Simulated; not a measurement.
# LiMgBN2: a line through an energy map

Computed with an electronic-structure code (DFT PBE, scalar-relativistic, plane waves, PAW, unless a step's input says otherwise).

### 1 The starting structure

The structure is tetragonal, space group I-4m2 (No. 119). The conventional cell has a = 3.809 Å, b = 3.809 Å, c = 8.890 Å, α = 90.00°, β = 90.00°, γ = 90.00°. Li (site symmetry -4m2) has 4 N at 2.10 Å as nearest neighbours. Around Mg (site symmetry -4m2) lie 4 N at 2.10 Å. B (site symmetry -4m2) has 2 N at 1.34 Å as nearest neighbours. N (site symmetry 2mm) is surrounded by 1 B at 1.34 Å.

Structure file:

```cif
data_structure
_symmetry_space_group_name_H-M 'I-4m2'
_symmetry_Int_Tables_number 119
_cell_length_a 3.8086
_cell_length_b 3.8086
_cell_length_c 8.8903
_cell_angle_alpha 90.000
_cell_angle_beta 90.000
_cell_angle_gamma 90.000
_cell_volume 128.96
loop_
_atom_site_label
_atom_site_type_symbol
_atom_site_symmetry_multiplicity
_atom_site_Wyckoff_symbol
_atom_site_fract_x
_atom_site_fract_y
_atom_site_fract_z
_atom_site_occupancy
Li1 Li 2 d 0.50000 0.00000 0.25000 1
Mg1 Mg 2 c 0.00000 0.50000 0.25000 1
B1 B 2 b 0.50000 0.50000 0.00000 1
N1 N 4 e 0.50000 0.50000 0.15126 1
```

It goes back to a database entry, which need not be the stable form.

It is the result of an earlier relaxation at this level (volume 12.90 Å³/atom; gap on the mesh: 2.62 eV).

### 2 Plan of the line

The energy is mapped over the lattice constants a and c of the conventional cell.

The axes are (1) lattice constant a (and b): 7 values from 3.542 to 4.075 Å; (2) lattice constant c: 7 values from 7.824 to 9.957 Å.

Nothing else is relaxed (fractional coordinates fixed). Energies count from the relaxed crystal. Points are written as (first, second).

### 3 The run at (3.542 Å, 8.890 Å)

Contents of input.yaml:

```yaml
crystal:
  lattice:
    - [-1.771, 1.771, 4.4451660786]
    - [1.771, -1.771, 4.4451660786]
    - [1.771, 1.771, -4.4451660786]
  atoms:
    - { symbol: Li, position: [0.25, 0.75, 0.5] }
    - { symbol: Mg, position: [0.75, 0.25, 0.5] }
    - { symbol: B, position: [0.5, 0.5, 0.0] }
    - { symbol: "N", position: [0.6512564041, 0.6512564041, 0.0] }
    - { symbol: "N", position: [0.3487435959, 0.3487435959, 0.0] }
basis:
  ecutwfc: 520.0
kpoints:
  mp_grid: { grid: [8, 8, 8] }
hamiltonian:
  xc: pbe
scf:
  occupations: { method: gaussian, width: 0.05 }
output:
  forces: true
  stress: true
  eigenvalues: true
```

The run is started by

```sh
$ dft run input.yaml --threads 1 --pin off --max-ram 2048MiB --backend cpu --events-out ev --progress --plain --runs-dir out
```

**Question.** How long does this run take on 1 thread of Intel Xeon at 2.50GHz (Skylake/Cascade Lake), shared host, and how much memory does it need?

About 15 s, with a peak of 0.41 GiB.
